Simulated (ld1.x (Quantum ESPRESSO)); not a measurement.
**Pseudopotential generation for copper: PAW, PBE**

Task: generate the file, and judge it by its errors in other configurations, its logarithmic derivatives, its ghosts and its cutoff.

Program: ld1.x (Quantum ESPRESSO) 7.5. Reference atom: PBE, scalar-relativistic, spherical and spin-unpolarised. All values are calculated.

## Step 1: Settings

Typed settings, in words:

```json
{
 "element": "copper (Cu, Z = 29)",
 "type": "PAW",
 "frozen core": "[Ar]",
 "valence charge": "11",
 "reference configuration": "3d8 4s0 4p0 (charge +3)",
 "partial waves": "4s (bound, empty): rcut 1.12, rcutus 1.42 bohr; 4s channel at -2 Ry: rcut 1.12, rcutus 1.42 bohr; 4p (bound, empty): rcut 1.28, rcutus 1.68 bohr; 4p channel at -0.05 Ry: rcut 1.28, rcutus 1.68 bohr; 3d (bound): rcut 0.82, rcutus 1.12 bohr; 3d channel at -2.85 Ry: rcut 0.82, rcutus 1.12 bohr",
 "local potential": "all-electron potential smoothed inside 1.20 bohr (lloc = -1)",
 "core correction": "not asked for",
 "augmentation charge": "BESSEL, radius 0.94 bohr"
}
```

An earlier all-electron run gives the scale for the radii.

All-electron outer shells of the reference configuration (PBE, scalar-relativistic, ld1.x):

```tsv
shell	level (eV)	outermost node (bohr)	outermost maximum (bohr)
3p	-117.80	0.26	0.62
3d	-48.91	–	0.59
4s	-34.53	0.86	1.84
4p	-26.06	0.92	2.11
4f	-8.42	–	4.40
```

## Step 2: Generating the potential

Input file Cu.in:

```
 &input
   title='Cu', zed=29., rel=1, dft='PBE', iswitch=3,
   config='[Ar] 3d8 4s0 4p0',
   nld=3, rlderiv=1.85, eminld=-6.0, emaxld=5.0, deld=0.02
 /
 &inputp
   pseudotype=3, lpaw=.true., tm=.true., lloc=-1, rcloc=1.20,
   nlcc=.false.,
   which_augfun='BESSEL', rmatch_augfun=0.94,
   file_pseudopw='Cu.UPF', file_wfcaegen='ae.wfc', file_wfcncgen='nc.wfc', file_beta='beta', file_chi='chi', file_wfcusgen='us.wfc'
 /
6
4S  1  0   0.00   0.00  1.12  1.42  0.0
4S  1  0   0.00  -2.00  1.12  1.42  0.0
4P  2  1   0.00   0.00  1.28  1.68  0.0
4P  2  1   0.00  -0.05  1.28  1.68  0.0
3D  3  2   8.00   0.00  0.82  1.12  0.0
3D  3  2   0.00  -2.85  0.82  1.12  0.0
 &test
   configts(1)='3d8 4s0 4p0'
 /
```

Command:

```console
$ ld1.x < Cu.in > Cu.out
```

The output, Cu.out (without the banner and most projector matrices):

```text
     Program LD1 v.7.5
     --------------------------- All-electron run ----------------------------

     Cu
     scalar relativistic calculation

     atomic number is 29.00
     dft =PBE   lsd =0 sic =0 latt =0  beta=0.20 tr2=1.0E-14
     Exchange-correlation= PBE
                           (   1   4   3   4   0   0   0)
     mesh =1199 r(mesh) = 100.25372 a.u. xmin = -7.00 dx = 0.01250
     1 Ry =  13.60569312 eV, c = 137.03599908

     n l     nl                  e(Ry)          e(Ha)          e(eV)
     1 0     1S 1( 2.00)      -653.9784      -326.9892     -8897.8294
     2 0     2S 1( 2.00)       -81.5655       -40.7828     -1109.7552
     2 1     2P 1( 6.00)       -70.8666       -35.4333      -964.1899
     3 0     3S 1( 2.00)       -11.8104        -5.9052      -160.6891
     3 1     3P 1( 6.00)        -8.6585        -4.3292      -117.8049
     3 2     3D 1( 8.00)        -3.5950        -1.7975       -48.9123
     4 0     4S 1( 0.00)        -2.5377        -1.2689       -34.5272
     4 1     4P 1( 0.00)        -1.9154        -0.9577       -26.0599

     final scf error:  8.3E-15 reached in  35 iterations

     Etot =   -3304.666857 Ry,   -1652.333428 Ha,  -44962.283127 eV

     Ekin =    3354.071640 Ry,    1677.035820 Ha,   45634.469445 eV
     Encl =   -7869.973087 Ry,   -3934.986543 Ha, -107076.438703 eV
     Eh   =    1343.644287 Ry,     671.822143 Ha,   18281.211832 eV
     Exc  =    -132.409697 Ry,     -66.204848 Ha,   -1801.525701 eV

     normalization and overlap integrals

     s(1S/1S) =  1.000000  <r> =   0.0521  <r2> =    0.0037  r(max) =   0.0341
     s(2S/2S) =  1.000000  <r> =   0.2352  <r2> =    0.0653  r(max) =   0.1960
     s(2P/2P) =  1.000000  <r> =   0.2064  <r2> =    0.0523  r(max) =   0.1585
     s(3S/3S) =  1.000000  <r> =   0.7053  <r2> =    0.5738  r(max) =   0.6112
     s(3P/3P) =  1.000000  <r> =   0.7364  <r2> =    0.6383  r(max) =   0.6189
     s(3D/3D) =  1.000000  <r> =   0.8563  <r2> =    0.9337  r(max) =   0.5887
     s(4S/4S) =  1.000000  <r> =   2.0651  <r2> =    4.8147  r(max) =   1.8362
     s(4P/4P) =  1.000000  <r> =   2.3856  <r2> =    6.4473  r(max) =   2.1069

     ------------------------ End of All-electron run ------------------------

     --------------------- Generating PAW atomic setup --------------------

      Generating local potential from pseudized AE potential:
      Matching radius rcloc =   1.2000

      Local pseudo, rcloc= 1.200 Estimated cut-off energy=    16.20 Ry

      Computing core charge for PAW:

       r > 0.36 : true rho core
       r < 0.36 : rho core = a sin(br)/r    a=  44.33  b=   6.44

      Integrated core pseudo-charge :  10.58
      Wfc-us  4S rcutus= 1.430  Estimated cut-off energy=    57.79 Ry
      Wfc-us  4S rcutus= 1.430  Estimated cut-off energy=    58.32 Ry
      Wfc-us  4P rcutus= 1.661  Estimated cut-off energy=    25.46 Ry
      Wfc-us  4P rcutus= 1.661  Estimated cut-off energy=    27.80 Ry
      Wfc-us  3D rcutus= 1.114  Estimated cut-off energy=    93.41 Ry
      Wfc-us  3D rcutus= 1.114  Estimated cut-off energy=    98.43 Ry

     Required augmentation: BESSEL   radius:    0.940000
     Suggested rho cutoff for augmentation: 110.79 Ry

     Estimated PAW energy = -207.242532 Ryd

     The PAW screened D coefficients
     4.86103     5.59667     0.00000     0.00000     0.00000     0.00000
     5.59667     6.44694     0.00000     0.00000     0.00000     0.00000
     0.00000     0.00000     0.32127     0.49815     0.00000     0.00000
     0.00000     0.00000     0.49815     0.74211     0.00000     0.00000
     0.00000     0.00000     0.00000     0.00000    -4.20129    -2.42625
     0.00000     0.00000     0.00000     0.00000    -2.42625    -1.39719

     The PAW descreened D coefficients (US)
    -4.62161    -5.37011     0.00000     0.00000     0.00000     0.00000
    -5.37011    -6.23777     0.00000     0.00000     0.00000     0.00000
     0.00000     0.00000     0.77089     0.83236     0.00000     0.00000
     0.00000     0.00000     0.83236     0.88411     0.00000     0.00000
     0.00000     0.00000     0.00000     0.00000     2.64701     1.71117
     0.00000     0.00000     0.00000     0.00000     1.71117     1.10830

     ------------------- End of pseudopotential generation -------------------

     [... the all-electron block is printed once more ...]


     Computing logarithmic derivative in   1.84776

       Warning: n=1, l=0 expected 0 nodes, found 1
       Setting wfc to zero for this iteration
       (This warning will only be printed once per wavefunction)

       Zero norm: self consistency problem; state:  2 (l=  0, j=0.0)
     Computing logarithmic derivative in   1.84776
     Computing the partial wave expansion
     R is outside the sphere for l=    0 j= 0.00
     R is outside the sphere for l=    0 j= 0.00
     R is outside the sphere for l=    1 j= 0.00
     R is outside the sphere for l=    1 j= 0.00
     R is outside the sphere for l=    2 j= 0.00
     R is outside the sphere for l=    2 j= 0.00

     ---------------------- Testing the pseudopotential ----------------------

     Cu
     scalar relativistic calculation

     atomic number is 29.00   valence charge is 11.00
     dft = SLA  PW   PBX  PBC   lsd =0 sic =0 latt =0  beta=0.20 tr2=1.0E-14
     mesh =1199 r(mesh) = 100.25372 xmin = -7.00 dx = 0.01250

     n l     nl             e AE (Ry)        e PS (Ry)    De AE-PS (Ry)
     3 2     3D   1( 8.00)       -3.59499       -3.59542        0.00043
     1 0     4S   1( 0.00)       -2.53770       -2.53770        0.00000
     2 1     4P   1( 0.00)       -1.91536       -1.91565        0.00029

     eps = 9.8E-15  iter =  7

     Etot =   -3304.666857 Ry,   -1652.333428 Ha,  -44962.283127 eV
     Etotps =  -207.242997 Ry,    -103.621499 Ha,   -2819.684625 eV

     Ekin =     176.520025 Ry,      88.260013 Ha,    2401.677291 eV
     Encl =    -320.510689 Ry,    -160.255345 Ha,   -4360.770079 eV
     Ehrt =      69.153077 Ry,      34.576538 Ha,     940.875539 eV
     Ecxc =    -132.405410 Ry,     -66.202705 Ha,   -1801.467376 eV

     ---------------------- End of pseudopotential test ----------------------
```

Wall time 2.3 s (1 thread of Neoverse-V2, shared host). (Generation and the later configuration tests together.)

All-electron and pseudo partial waves u(r) = r·R(r), from the program's wave files:

| r (bohr) | 4s AE | 4s PS | 3d AE | 3d PS |
| --- | --- | --- | --- | --- |
| 0.084 | -0.0752 | 0.3505 | 0.0774 | 0.0050 |
| 0.168 | -0.2359 | 0.6635 | 0.3193 | 0.0377 |
| 0.252 | -0.0776 | 0.9070 | 0.5942 | 0.1170 |
| 0.336 | 0.1535 | 1.0583 | 0.8163 | 0.2461 |
| 0.420 | 0.3200 | 1.1075 | 0.9631 | 0.4118 |
| 0.504 | 0.3872 | 1.0576 | 1.0399 | 0.5888 |
| 0.588 | 0.3674 | 0.9233 | 1.0617 | 0.7470 |
| 0.672 | 0.2866 | 0.7274 | 1.0450 | 0.8614 |
| 0.756 | 0.1696 | 0.4972 | 1.0040 | 0.9189 |
| 0.840 | 0.0360 | 0.2588 | 0.9487 | 0.9209 |
| 0.924 | -0.1008 | 0.0342 | 0.8861 | 0.8818 |
| 1.008 | -0.2318 | -0.1619 | 0.8206 | 0.8209 |
| 1.092 | -0.3515 | -0.3228 | 0.7552 | 0.7552 |
| 1.176 | -0.4572 | -0.4492 | 0.6915 | 0.6915 |
| 1.260 | -0.5476 | -0.5468 | 0.6308 | 0.6308 |
| 1.344 | -0.6223 | -0.6224 | 0.5734 | 0.5734 |
| 1.428 | -0.6819 | -0.6819 | 0.5199 | 0.5199 |
| 1.512 | -0.7274 | -0.7274 | 0.4703 | 0.4703 |
| 1.596 | -0.7601 | -0.7601 | 0.4245 | 0.4245 |
| 1.680 | -0.7812 | -0.7812 | 0.3825 | 0.3825 |
| 1.764 | -0.7920 | -0.7920 | 0.3441 | 0.3441 |
| 1.848 | -0.7939 | -0.7939 | 0.3091 | 0.3091 |
| 1.932 | -0.7883 | -0.7883 | 0.2772 | 0.2772 |
| 2.016 | -0.7762 | -0.7762 | 0.2483 | 0.2483 |
| 2.100 | -0.7587 | -0.7587 | 0.2221 | 0.2221 |
| 2.184 | -0.7369 | -0.7369 | 0.1984 | 0.1984 |

## Step 3: Configuration tests

Input file Cu.test.in:

```
 &input
   title='Cu', zed=29., rel=1, dft='PBE', iswitch=2,
   config='[Ar] 3d8 4s0 4p0'
 /
 &test
   file_pseudo='Cu.UPF', nconf=8,
   configts(1)='3d8 4s0 4p0',
   configts(2)='3d10 4s1 4p0',
   configts(3)='3d10 4s0 4p0',
   configts(4)='3d9 4s0 4p0',
   configts(5)='3d7 4s0 4p0',
   configts(6)='3d10 4s0 4p1',
   configts(7)='3d10 4s0.5 4p0',
   configts(8)='3d9 4s2 4p0'
 /
```

Command:

```console
$ ld1.x < Cu.test.in > Cu.test.out
```

Cu.test.out, the pseudopotential blocks, each with the warnings that came before it:

```text
     Warning: n=1, l=0 expected 0 nodes, found 1
     ---------------------- Testing the pseudopotential ----------------------

     Cu
     scalar relativistic calculation

     atomic number is 29.00   valence charge is 11.00
     dft =SLA  PW   PBX  PBC   lsd =0 sic =0 latt =0  beta=0.20 tr2=1.0E-14
     mesh =1199 r(mesh) = 100.25372 xmin = -7.00 dx = 0.01250

     n l     nl             e AE (Ry)        e PS (Ry)    De AE-PS (Ry)
     3 2     3D   1( 8.00)       -3.59499       -3.59542        0.00043
     1 0     4S   1( 0.00)       -2.53770       -2.53770        0.00000
     2 1     4P   1( 0.00)       -1.91536       -1.91565        0.00029

     eps = 9.7E-15  iter =  7

     Etot =   -3304.666857 Ry,   -1652.333428 Ha,  -44962.283127 eV
     Etotps =  -207.242997 Ry,    -103.621499 Ha,   -2819.684625 eV

     Ekin =     176.520025 Ry,      88.260013 Ha,    2401.677291 eV
     Encl =    -320.510689 Ry,    -160.255345 Ha,   -4360.770079 eV
     Ehrt =      69.153077 Ry,      34.576538 Ha,     940.875539 eV
     Ecxc =    -132.405410 Ry,     -66.202705 Ha,   -1801.467376 eV

     ---------------------- End of pseudopotential test ----------------------

     BEWARE! Errors in PS-KS equations
     Warning: n=2, l=1 expected 0 nodes, found 1
     ---------------------- Testing the pseudopotential ----------------------

     Cu
     [...]
     n l     nl             e AE (Ry)        e PS (Ry)    De AE-PS (Ry)
     3 2     3D   1(10.00)       -0.37027       -0.99043        0.62017  !
     1 0     4S   1( 1.00)       -0.33878       -0.33878        0.00000
     2 1     4P   1( 0.00)       -0.05121       -0.05121        0.00000

     eps = 7.5E-15  iter = 32

     Etot =   -3309.701531 Ry,   -1654.850765 Ha,  -45030.783357 eV
     Etotps =  -211.980576 Ry,    -105.990288 Ha,   -2884.142666 eV
     dEtot_ae =      -5.034674 Ry
     dEtot_ps =      -4.737579 Ry,   Delta E=      -0.297095 Ry

     [...]
     ---------------------- End of pseudopotential test ----------------------

     ---------------------- Testing the pseudopotential ----------------------

     Cu
     [...]
     n l     nl             e AE (Ry)        e PS (Ry)    De AE-PS (Ry)
     3 2     3D   1(10.00)       -1.00387       -0.99043       -0.01344  !
     1 0     4S   1( 0.00)       -0.87409       -0.87409        0.00000
     2 1     4P   1( 0.00)       -0.48142       -0.48142        0.00000

     eps = 3.1E-15  iter = 15

     Etot =   -3309.102669 Ry,   -1654.551334 Ha,  -45022.635421 eV
     Etotps =  -211.641799 Ry,    -105.820899 Ha,   -2879.533363 eV
     dEtot_ae =      -4.435812 Ry
     dEtot_ps =      -4.398801 Ry,   Delta E=      -0.037011 Ry

     [...]
     ---------------------- End of pseudopotential test ----------------------

     ---------------------- Testing the pseudopotential ----------------------

     Cu
     [...]
     n l     nl             e AE (Ry)        e PS (Ry)    De AE-PS (Ry)
     3 2     3D   1( 9.00)       -2.17762       -2.15295       -0.02467  !
     1 0     4S   1( 0.00)       -1.64243       -1.64243        0.00000
     2 1     4P   1( 0.00)       -1.12816       -1.12816        0.00000

     eps = 2.9E-16  iter = 13

     Etot =   -3307.534761 Ry,   -1653.767381 Ha,  -45001.302955 eV
     Etotps =  -210.095055 Ry,    -105.047527 Ha,   -2858.488840 eV
     dEtot_ae =      -2.867905 Ry
     dEtot_ps =      -2.852057 Ry,   Delta E=      -0.015847 Ry

     [...]
     ---------------------- End of pseudopotential test ----------------------

     Warning: n=3, l=2 expected 0 nodes, found 1
     ---------------------- Testing the pseudopotential ----------------------

     Cu
     [...]
     n l     nl             e AE (Ry)        e PS (Ry)    De AE-PS (Ry)
     3 2     3D   1( 7.00)       -5.21378       -5.28716        0.07338  !
     1 0     4S   1( 0.00)       -3.53893       -3.53893        0.00000
     2 1     4P   1( 0.00)       -2.81949       -2.82510        0.00561  !

     eps = 5.2E-15  iter = 26

     Etot =   -3300.278327 Ry,   -1650.139164 Ha,  -44902.574139 eV
     Etotps =  -202.821806 Ry,    -101.410903 Ha,   -2759.531257 eV
     dEtot_ae =       4.388530 Ry
     dEtot_ps =       4.421191 Ry,   Delta E=      -0.032661 Ry

     [...]
     ---------------------- End of pseudopotential test ----------------------

     BEWARE! Errors in PS-KS equations
     ---------------------- Testing the pseudopotential ----------------------

     Cu
     [...]
     n l     nl             e AE (Ry)        e PS (Ry)    De AE-PS (Ry)
     3 2     3D   1(10.00)       -0.52571       -0.99043        0.46473  !
     1 0     4S   1( 0.00)       -0.44612       -0.44612        0.00000
     2 1     4P   1( 1.00)       -0.12603       -0.12603        0.00000

     eps = 4.6E-15  iter = 24

     Etot =   -3309.397502 Ry,   -1654.698751 Ha,  -45026.646835 eV
     Etotps =  -211.767832 Ry,    -105.883916 Ha,   -2881.248140 eV
     dEtot_ae =      -4.730645 Ry
     dEtot_ps =      -4.524835 Ry,   Delta E=      -0.205810 Ry

     [...]
     ---------------------- End of pseudopotential test ----------------------

     BEWARE! Errors in PS-KS equations
     ---------------------- Testing the pseudopotential ----------------------

     Cu
     [...]
     n l     nl             e AE (Ry)        e PS (Ry)    De AE-PS (Ry)
     3 2     3D   1(10.00)       -0.67108       -0.99043        0.31935  !
     1 0     4S   1( 0.50)       -0.59517       -0.59517        0.00000
     2 1     4P   1( 0.00)       -0.25132       -0.25132        0.00000

     eps = 8.7E-15  iter = 25

     Etot =   -3309.469123 Ry,   -1654.734561 Ha,  -45027.621283 eV
     Etotps =  -211.939381 Ry,    -105.969690 Ha,   -2883.582172 eV
     dEtot_ae =      -4.802266 Ry
     dEtot_ps =      -4.696383 Ry,   Delta E=      -0.105883 Ry

     [...]
     ---------------------- End of pseudopotential test ----------------------

     BEWARE! Errors in PS-KS equations
     ---------------------- Testing the pseudopotential ----------------------

     Cu
     [...]
     n l     nl             e AE (Ry)        e PS (Ry)    De AE-PS (Ry)
     3 2     3D   1( 9.00)       -0.69958       -2.15295        1.45337  !
     1 0     4S   1( 2.00)       -0.42717       -0.42717        0.00000
     2 1     4P   1( 0.00)       -0.08609       -0.08609        0.00000

     eps = 5.4E-15  iter = 39

     Etot =   -3309.556741 Ry,   -1654.778371 Ha,  -45028.813395 eV
     Etotps =  -210.949386 Ry,    -105.474693 Ha,   -2870.112617 eV
     dEtot_ae =      -4.889885 Ry
     dEtot_ps =      -3.706389 Ry,   Delta E=      -1.183495 Ry

     [...]
     ---------------------- End of pseudopotential test ----------------------
```

4 tests gave no usable energy difference (3d10 4s1 4p0; 3d10 4s0 4p1; 3d10 4s0.5 4p0; 3d9 4s2 4p0).

The tests as a table, with energies relative to 3d8 4s0 4p0. A star marks tests that logged a warning.

```csv
valence configuration,charge,ΔE all-electron (eV),error AE − PS (meV)
3d10 4s0 4p0,+1,-60.352,-504
3d9 4s0 4p0,+2,-39.020,-216
3d7 4s0 4p0 *,+4,59.709,-444
```

## Step 4: Does it scatter like the atom?

Taken from the files of the generation run. The phase is arctan(r·u′/u) with u = r·R, unwrapped, with energies in Ry. A pole is an energy at which the radial function vanishes at the test radius. The pseudo phase is shifted by a multiple of π to meet the all-electron one at the reference energy. Levels narrower than the energy grid can be missing from the poles. The last column is the largest difference on the grid between −1 and +1 Ry.

| channel | radius (bohr) | reference (Ry) | poles AE | poles PS | window around the reference with phases within 0.05 rad (Ry) | largest difference near zero (rad) |
| --- | --- | --- | --- | --- | --- | --- |
| s | 1.85 | -2.54 | 2.38 | 2.34 | the whole range | 0.001 |
| p | 1.85 | -1.92 | 3.93 | -5.48, 4.01 | above -5.2 | 0.000 |
| d | 1.85 | -3.59 | -3.30 | -3.30 | the whole range | 0.023 |

Phases (rad) along the scan:

```
E (Ry)    d AE    d PS    p AE    p PS
 -6.00   1.282   1.282   1.291   4.377
 -5.48   1.251   1.251   1.265   1.577
 -4.96   1.201   1.200   1.233   1.255
 -4.44   1.090   1.089   1.194   1.201
 -3.92   0.484   0.481   1.142   1.145
 -3.40  -1.490  -1.490   1.070   1.070
 -2.88  -1.728  -1.728   0.962   0.961
 -2.36  -1.821  -1.821   0.787   0.786
 -1.84  -1.892  -1.893   0.483   0.482
 -1.32  -1.968  -1.970  -0.018  -0.019
 -0.80  -2.067  -2.069  -0.572  -0.572
 -0.28  -2.213  -2.219  -0.945  -0.945
  0.24  -2.461  -2.472  -1.159  -1.159
  0.76  -2.900  -2.923  -1.287  -1.287
  1.28  -3.504  -3.533  -1.372  -1.371
  1.80  -3.973  -3.993  -1.431  -1.431
  2.32  -4.237  -4.251  -1.477  -1.476
  2.84  -4.390  -4.399  -1.513  -1.511
  3.36  -4.486  -4.494  -1.543  -1.540
  3.88  -4.552  -4.559  -1.569  -1.565
  4.40  -4.601  -4.607  -1.592  -1.587
  4.92  -4.640  -4.646  -1.614  -1.608
```

## Step 5: Plane-wave convergence, by spherical Bessel functions

A separate test, outside the generator: the pseudo-atom's Hamiltonian at the reference potential is diagonalised in spherical Bessel functions j_l(qr) that vanish at 20 bohr, with q² up to the cutoff.

All-electron valence levels (Ry): 4s -2.5377, 4p -1.9154, 3d -3.5950. The lowest levels of each channel (Ry) by cutoff; the last column sums, over occupied levels, occupation times the distance from the level at 400 Ry. A positive value is a state of the box, at any cutoff.

```
cutoff (Ry)      s #1     s #2     p #1     p #2     d #1     f #1  Σ f·Δε (mRy)
          8   -2.9563  -1.1524  -1.9170  -0.8457  -1.3805  -0.6154       17716.5
         15   -2.9662  -1.1560  -1.9187  -0.8467  -1.5336  -0.6177       16491.2
         21   -3.1465  -1.2355  -2.8023  -1.9145  -1.6763  -0.6181       15349.5
         35   -9.4640  -2.4559  -5.1210  -1.9153  -2.1200  -0.6184       11799.8
         50  -14.4491  -2.5358  -5.3416  -1.9154  -3.1865  -0.6184        3267.8
         60  -14.8659  -2.5366  -5.3625  -1.9154  -3.4851  -0.6184         879.2
         90  -14.9640  -2.5376  -5.3739  -1.9154  -3.5935  -0.6184          12.4
        120  -14.9850  -2.5377  -5.3746  -1.9154  -3.5942  -0.6184           6.8
        160  -14.9875  -2.5377  -5.3746  -1.9154  -3.5949  -0.6184           1.0
        180  -14.9879  -2.5377  -5.3746  -1.9154  -3.5949  -0.6184           1.0
        230  -14.9882  -2.5377  -5.3746  -1.9154  -3.5950  -0.6184           0.2
        400  -14.9884  -2.5377  -5.3746  -1.9154  -3.5950  -0.6184           0.0
```

The sum stays within 10 mRy from 120 Ry and within 1 mRy from 180 Ry. The sum leaves out empty levels, which can need more. Ghost test: ghost states, bound below the all-electron valence or empty levels of the same l: s at -203.9 eV, p at -73.1 eV.

## Step 6: Results

```
                                                quantity                                          value
               cutoffs for 10 and 1 mRy, occupied levels                              120 Ry and 180 Ry
                                            bound ghosts                s at -203.93 eV, p at -73.13 eV
                            largest test error (AE − PS)  -504 meV, for 3d10 4s0 4p0 (4 tests unsolved)
largest phase difference near zero energy, channels read                                      0.023 rad
         lowest eigenvalue of the overlap (Bessel basis)                                      0.003 (s)
```

**Reading.** It has a bound ghost (s, p), a state that the atom doesn't have, and that rules the file out. The overlap operator is nearly singular (0.003). The worst unpolarised test, 3d10 4s0 4p0, is off by 504 meV on 60.4 eV; by total energies transferability rates as poor. Of the tests 4 gave no usable energy difference, which is a warning in itself. The potential is hard: the looser tolerance needs 120 Ry. Near zero energy the phases of the channels with partial waves agree within 0.023 rad. The pseudo curves have a pole with no partner nearby in the atom's: p at -5.48 Ry. These are tests on the free atom; a crystal test is still owed.
